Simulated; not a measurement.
**C₃H₈BN: geometry optimisation**

The task: find the minimum of C₃H₈BN nearest to the start.

The runs use an electronic-structure code; RKS B3LYP-D4/def2-SVP.

**1. Starting geometry**

SMILES `C=CB(C)N`, 13 atoms, charge 0, spin multiplicity 1.

Atoms are counted from 1 here; the program's logs count them from 0.

Bond lengths: C1–C2 1.351 Å, C1–H6 1.104 Å, C1–H7 1.105 Å, C2–B3 1.573 Å, C2–H8 1.109 Å, B3–C4 1.587 Å, B3–N5 1.410 Å, C4–H9 1.110 Å, C4–H10 1.111 Å, C4–H11 1.111 Å, N5–H12 1.021 Å, N5–H13 1.021 Å. Angles: C2–C1–H6 122.9°, C2–C1–H7 121.3°, H6–C1–H7 115.8°, C1–C2–B3 124.5°, C1–C2–H8 116.7°, B3–C2–H8 118.8°, C2–B3–C4 122.3°, C2–B3–N5 117.6°, C4–B3–N5 120.1°, B3–C4–H9 113.9°, B3–C4–H10 111.0°, B3–C4–H11 110.6°, H9–C4–H10 107.6°, H9–C4–H11 107.6°, H10–C4–H11 105.9°, B3–N5–H12 123.4°, B3–N5–H13 123.2°, H12–N5–H13 113.4°.

As a file:

```xyz
13
C3H8BN
C    -2.0575    0.2767    0.2515
C    -1.0047    0.5006   -0.5650
B     0.4693    0.0386   -0.2659
C     0.8652   -0.7161    1.0726
N     1.4521    0.3214   -1.2361
H    -3.0821    0.6115    0.0142
H    -1.9356   -0.2580    1.2105
H    -1.2129    1.0464   -1.5081
H     1.9355   -1.0043    1.1258
H     0.2622   -1.6403    1.2010
H     0.6443   -0.0823    1.9582
H     2.4343    0.0631   -1.1329
H     1.2503    0.8080   -2.1107
```

**2. Relaxation**

Input file input.yaml:

```yaml
crystal:
  periodic: [false, false, false]
  atoms:
    - { symbol: C, position_ang: [-2.057489, 0.276673, 0.251485] }
    - { symbol: C, position_ang: [-1.004732, 0.500601, -0.564972] }
    - { symbol: B, position_ang: [0.469267, 0.038618, -0.265856] }
    - { symbol: C, position_ang: [0.865175, -0.71613, 1.072578] }
    - { symbol: "N", position_ang: [1.452117, 0.321417, -1.236091] }
    - { symbol: H, position_ang: [-3.082135, 0.611498, 0.014156] }
    - { symbol: H, position_ang: [-1.935614, -0.257962, 1.210451] }
    - { symbol: H, position_ang: [-1.212949, 1.046351, -1.508148] }
    - { symbol: H, position_ang: [1.935506, -1.004292, 1.12579] }
    - { symbol: H, position_ang: [0.262206, -1.64035, 1.201022] }
    - { symbol: H, position_ang: [0.644337, -0.08231, 1.958227] }
    - { symbol: H, position_ang: [2.43432, 0.063106, -1.132903] }
    - { symbol: H, position_ang: [1.250292, 0.807981, -2.11074] }
basis:
  gaussian: { orbitals: def2-SVP }
hamiltonian:
  xc: { name: B3LYP }
  dispersion: d4
output:
  forces: true
relax:
  f_tol: 0.003
  max_steps: 120
```

On the command line:

```sh
$ dft run input.yaml --threads 1 --pin off --max-ram 2560MiB --backend cpu --events-out ev --progress --plain --runs-dir out
```

The log of the run:

```text
Warning: RAYON_NUM_THREADS=1 ignored (pool sized by the plan → 1); use --threads N
The last accepted step is kept in <dir> (removed where the run ends without a failure and the disk answers)
Engine: dft, x86_64-unknown-linux-gnu
Functional definition: B3LYP
  parameter a0 = 0.2
  parameter ax = 0.72
  parameter ac = 0.81
  exchange = (1 - a0 - ax)*slater_x + ax*b88_x + a0*exact_x
  correlation = (1 - ac)*vwn_rpa_c + ac*lyp_c
1267 factors; integrals over basis functions are off by at most 4.0e-4 eV
mean field evaluation 1: about -5393.1077 eV, gradient 7.1e1 eV
mean field evaluation 2: about -5386.2502 eV, gradient 8.7e1 eV
mean field evaluation 4: about -5405.1334 eV, gradient 4.5e0 eV
mean field evaluation 8: about -5405.2184 eV, gradient 9.5e-2 eV
mean field -5405.21845957 eV, -198.6381146006 hartree, gradient 3.8e-5 eV, S^2 0.000000; 0 other end points of the search recorded, 0 dependent functions left out
the calculation of the forces begins
reference -5405.21870512 eV, -198.6381236242 hartree; 19, 19 occupied and 91, 91 virtual orbitals, 1267 factors
relax step   1: F+E_penalty+E_count = -5405.58574754 eV  Δ(F+E_penalty+E_count) = +0.000e0 eV  max|allowed force component| = 4.013e-1 eV/Å  Δτ_max = 0.0000 Å  (26 SCF iters, accepted)
these checks for a lower state are left out or cut short: starts, cluster_reference, orbital_swaps, neighbouring_geometries, increment
1267 factors; integrals over basis functions are off by at most 3.9e-4 eV
mean field evaluation 16: about -5405.1892 eV, gradient 8.5e-1 eV
mean field -5405.22861634 eV, -198.6384878548 hartree, gradient 2.5e-5 eV, S^2 0.000000; 0 other end points of the search recorded, 0 dependent functions left out
the calculation of the forces begins
reference -5405.22886123 eV, -198.6384968545 hartree; 19, 19 occupied and 91, 91 virtual orbitals, 1267 factors
relax step   2: F+E_penalty+E_count = -5405.59676873 eV  Δ(F+E_penalty+E_count) = -1.102e-2 eV  max|allowed force component| = 9.143e-2 eV/Å  Δτ_max = 0.0119 Å  (31 SCF iters, accepted)
these checks for a lower state are left out or cut short: starts, cluster_reference, orbital_swaps, neighbouring_geometries, increment
1267 factors; integrals over basis functions are off by at most 3.8e-4 eV
mean field -5405.22698835 eV, -198.6384280274 hartree, gradient 2.5e-5 eV, S^2 0.000000; 0 other end points of the search recorded, 0 dependent functions left out
the calculation of the forces begins
reference -5405.22723296 eV, -198.6384370167 hartree; 19, 19 occupied and 91, 91 virtual orbitals, 1267 factors
relax step   3: F+E_penalty+E_count = -5405.59551125 eV  Δ(F+E_penalty+E_count) = +1.257e-3 eV  max|allowed force component| = 1.611e-1 eV/Å  Δτ_max = 0.0260 Å  (30 SCF iters, rejected (line search))
these checks for a lower state are left out or cut short: starts, cluster_reference, orbital_swaps, neighbouring_geometries, increment
1267 factors; integrals over basis functions are off by at most 3.8e-4 eV
mean field evaluation 32: about -5405.2293 eV, gradient 9.2e-4 eV
mean field -5405.22929591 eV, -198.6385128287 hartree, gradient 8.9e-6 eV, S^2 0.000000; 0 other end points of the search recorded, 0 dependent functions left out
the calculation of the forces begins
reference -5405.22954061 eV, -198.6385218214 hartree; 19, 19 occupied and 91, 91 virtual orbitals, 1267 factors
relax step   4: F+E_penalty+E_count = -5405.59770735 eV  Δ(F+E_penalty+E_count) = -9.386e-4 eV  max|allowed force component| = 3.979e-3 eV/Å  Δτ_max = 0.0129 Å  (25 SCF iters, accepted)
these checks for a lower state are left out or cut short: starts, cluster_reference, orbital_swaps, neighbouring_geometries, increment
1267 factors; integrals over basis functions are off by at most 3.9e-4 eV
mean field -5405.22931224 eV, -198.6385134289 hartree, gradient 1.3e-5 eV, S^2 0.000000; 0 other end points of the search recorded, 0 dependent functions left out
the calculation of the forces begins
reference -5405.22955695 eV, -198.6385224218 hartree; 19, 19 occupied and 91, 91 virtual orbitals, 1267 factors
relax step   5: F+E_penalty+E_count = -5405.59775006 eV  Δ(F+E_penalty+E_count) = -4.271e-5 eV  max|allowed force component| = 3.179e-3 eV/Å  Δτ_max = 0.0103 Å  (23 SCF iters, accepted)
these checks for a lower state are left out or cut short: starts, cluster_reference, orbital_swaps, neighbouring_geometries, increment
1267 factors; integrals over basis functions are off by at most 3.9e-4 eV
mean field -5405.22931451 eV, -198.6385135122 hartree, gradient 2.4e-5 eV, S^2 0.000000; 0 other end points of the search recorded, 0 dependent functions left out
the calculation of the forces begins
reference -5405.22955922 eV, -198.6385225053 hartree; 19, 19 occupied and 91, 91 virtual orbitals, 1267 factors
relax step   6: F+E_penalty+E_count = -5405.59777603 eV  Δ(F+E_penalty+E_count) = -2.597e-5 eV  max|allowed force component| = 6.041e-3 eV/Å  Δτ_max = 0.0117 Å  (22 SCF iters, accepted)
these checks for a lower state are left out or cut short: starts, cluster_reference, orbital_swaps, neighbouring_geometries, increment
1267 factors; integrals over basis functions are off by at most 3.9e-4 eV
mean field -5405.22932331 eV, -198.6385138356 hartree, gradient 2.1e-5 eV, S^2 0.000000; 0 other end points of the search recorded, 0 dependent functions left out
the calculation of the forces begins
reference -5405.22956803 eV, -198.6385228289 hartree; 19, 19 occupied and 91, 91 virtual orbitals, 1267 factors
relax step   7: F+E_penalty+E_count = -5405.59778464 eV  Δ(F+E_penalty+E_count) = -8.602e-6 eV  max|allowed force component| = 4.666e-3 eV/Å  Δτ_max = 0.0068 Å  (22 SCF iters, accepted)
these checks for a lower state are left out or cut short: starts, cluster_reference, orbital_swaps, neighbouring_geometries, increment
1267 factors; integrals over basis functions are off by at most 3.9e-4 eV
mean field -5405.22933572 eV, -198.6385142918 hartree, gradient 4.8e-5 eV, S^2 0.000000; 0 other end points of the search recorded, 0 dependent functions left out
the calculation of the forces begins
reference -5405.22958045 eV, -198.6385232853 hartree; 19, 19 occupied and 91, 91 virtual orbitals, 1267 factors
relax step   8: F+E_penalty+E_count = -5405.59778628 eV  Δ(F+E_penalty+E_count) = -1.641e-6 eV  max|allowed force component| = 2.902e-3 eV/Å  Δτ_max = 0.0024 Å  (20 SCF iters, accepted)
1267 factors; integrals over basis functions are off by at most 3.9e-4 eV
mean field evaluation 64: about -5405.1872 eV, gradient 1.4e0 eV
mean field -5405.22933572 eV, -198.6385142918 hartree, gradient 4.8e-5 eV, S^2 0.000000; 1 other end points of the search recorded, 0 dependent functions left out
the calculation of the forces begins
reference -5405.22958045 eV, -198.6385232853 hartree; 19, 19 occupied and 91, 91 virtual orbitals, 1267 factors
Total energy: -5405.59803100 eV, -198.6520635934 hartree
Atom 0 at    -2.046513     0.289850     0.258099 Å, force     0.001598     0.000689     0.000580 eV/Å
Atom 1 at    -1.006806     0.491647    -0.566216 Å, force    -0.000893    -0.002902    -0.001473 eV/Å
Atom 2 at     0.468091     0.037622    -0.269102 Å, force     0.000876     0.001222     0.000945 eV/Å
Atom 3 at     0.860587    -0.719685     1.067225 Å, force     0.000548     0.000150     0.000378 eV/Å
Atom 4 at     1.449346     0.323102    -1.231088 Å, force    -0.000620    -0.000314    -0.000247 eV/Å
Atom 5 at    -3.064259     0.619825     0.020468 Å, force    -0.000493    -0.000478    -0.000563 eV/Å
Atom 6 at    -1.923409    -0.220985     1.219960 Å, force    -0.000662     0.000431     0.000206 eV/Å
Atom 7 at    -1.219746     1.012635    -1.512670 Å, force    -0.000087     0.001711     0.000874 eV/Å
Atom 8 at     1.931438    -0.973648     1.132838 Å, force    -0.000401    -0.000021    -0.000324 eV/Å
Atom 9 at     0.288188    -1.658355     1.168430 Å, force     0.000134     0.000334     0.000372 eV/Å
Atom 10 at     0.607583    -0.109812     1.952145 Å, force    -0.000337    -0.000631    -0.000641 eV/Å
Atom 11 at     2.424113     0.068503    -1.123961 Å, force     0.000336    -0.000258     0.000064 eV/Å
Atom 12 at     1.251688     0.804503    -2.101128 Å, force     0.000002     0.000066    -0.000169 eV/Å
Dipole moment:     0.223203     0.063994    -0.216910 e Å
```

Run time: 2.1 min. Hardware: 1 thread of Intel Xeon at 2.50GHz (Skylake/Cascade Lake), shared host; peak memory 0.24 GiB.

Relaxation path: (the energy doesn't fall at every step)

```
step  energy from step 1 (eV)  largest force component (eV/Å)
   1                   0.0000                          0.4013
   2                  -0.0110                          0.0914
   3                  -0.0098                          0.1611
   4                  -0.0120                          0.0040
   5                  -0.0120                          0.0032
   6                  -0.0120                          0.0060
   7                  -0.0120                          0.0047
   8                  -0.0120                          0.0029
```

Bond lengths before and after, largest changes first:

```
  bond  before (Å)  after (Å)  change (Å)
 C1–C2       1.351      1.342      -0.009
 C1–H7       1.105      1.096      -0.009
 C2–H8       1.109      1.101      -0.008
 C1–H6       1.104      1.096      -0.008
N5–H12       1.021      1.013      -0.008
N5–H13       1.021      1.014      -0.007
 C4–H9       1.110      1.103      -0.007
C4–H11       1.111      1.104      -0.007
```

**3. Summary of results**

| quantity | value |
| --- | --- |
| energy gained | 0.0120 eV |
| root mean square move | 0.027 Å |
| dipole moment | 1.53 D |

In words: Bond lengths: C1–C2 1.342 Å, C1–H6 1.096 Å, C1–H7 1.096 Å, C2–B3 1.572 Å, C2–H8 1.101 Å, B3–C4 1.585 Å, B3–N5 1.403 Å, C4–H9 1.103 Å, C4–H10 1.104 Å, C4–H11 1.104 Å, N5–H12 1.013 Å, N5–H13 1.014 Å. Angles: C2–C1–H6 122.7°, C2–C1–H7 121.5°, H6–C1–H7 115.8°, C1–C2–B3 124.6°, C1–C2–H8 116.7°, B3–C2–H8 118.7°, C2–B3–C4 122.0°, C2–B3–N5 117.9°, C4–B3–N5 120.1°, B3–C4–H9 113.6°, B3–C4–H10 110.8°, B3–C4–H11 110.8°, H9–C4–H10 107.6°, H9–C4–H11 107.6°, H10–C4–H11 106.1°, B3–N5–H12 123.3°, B3–N5–H13 123.3°, H12–N5–H13 113.4°. No frequencies were computed here.
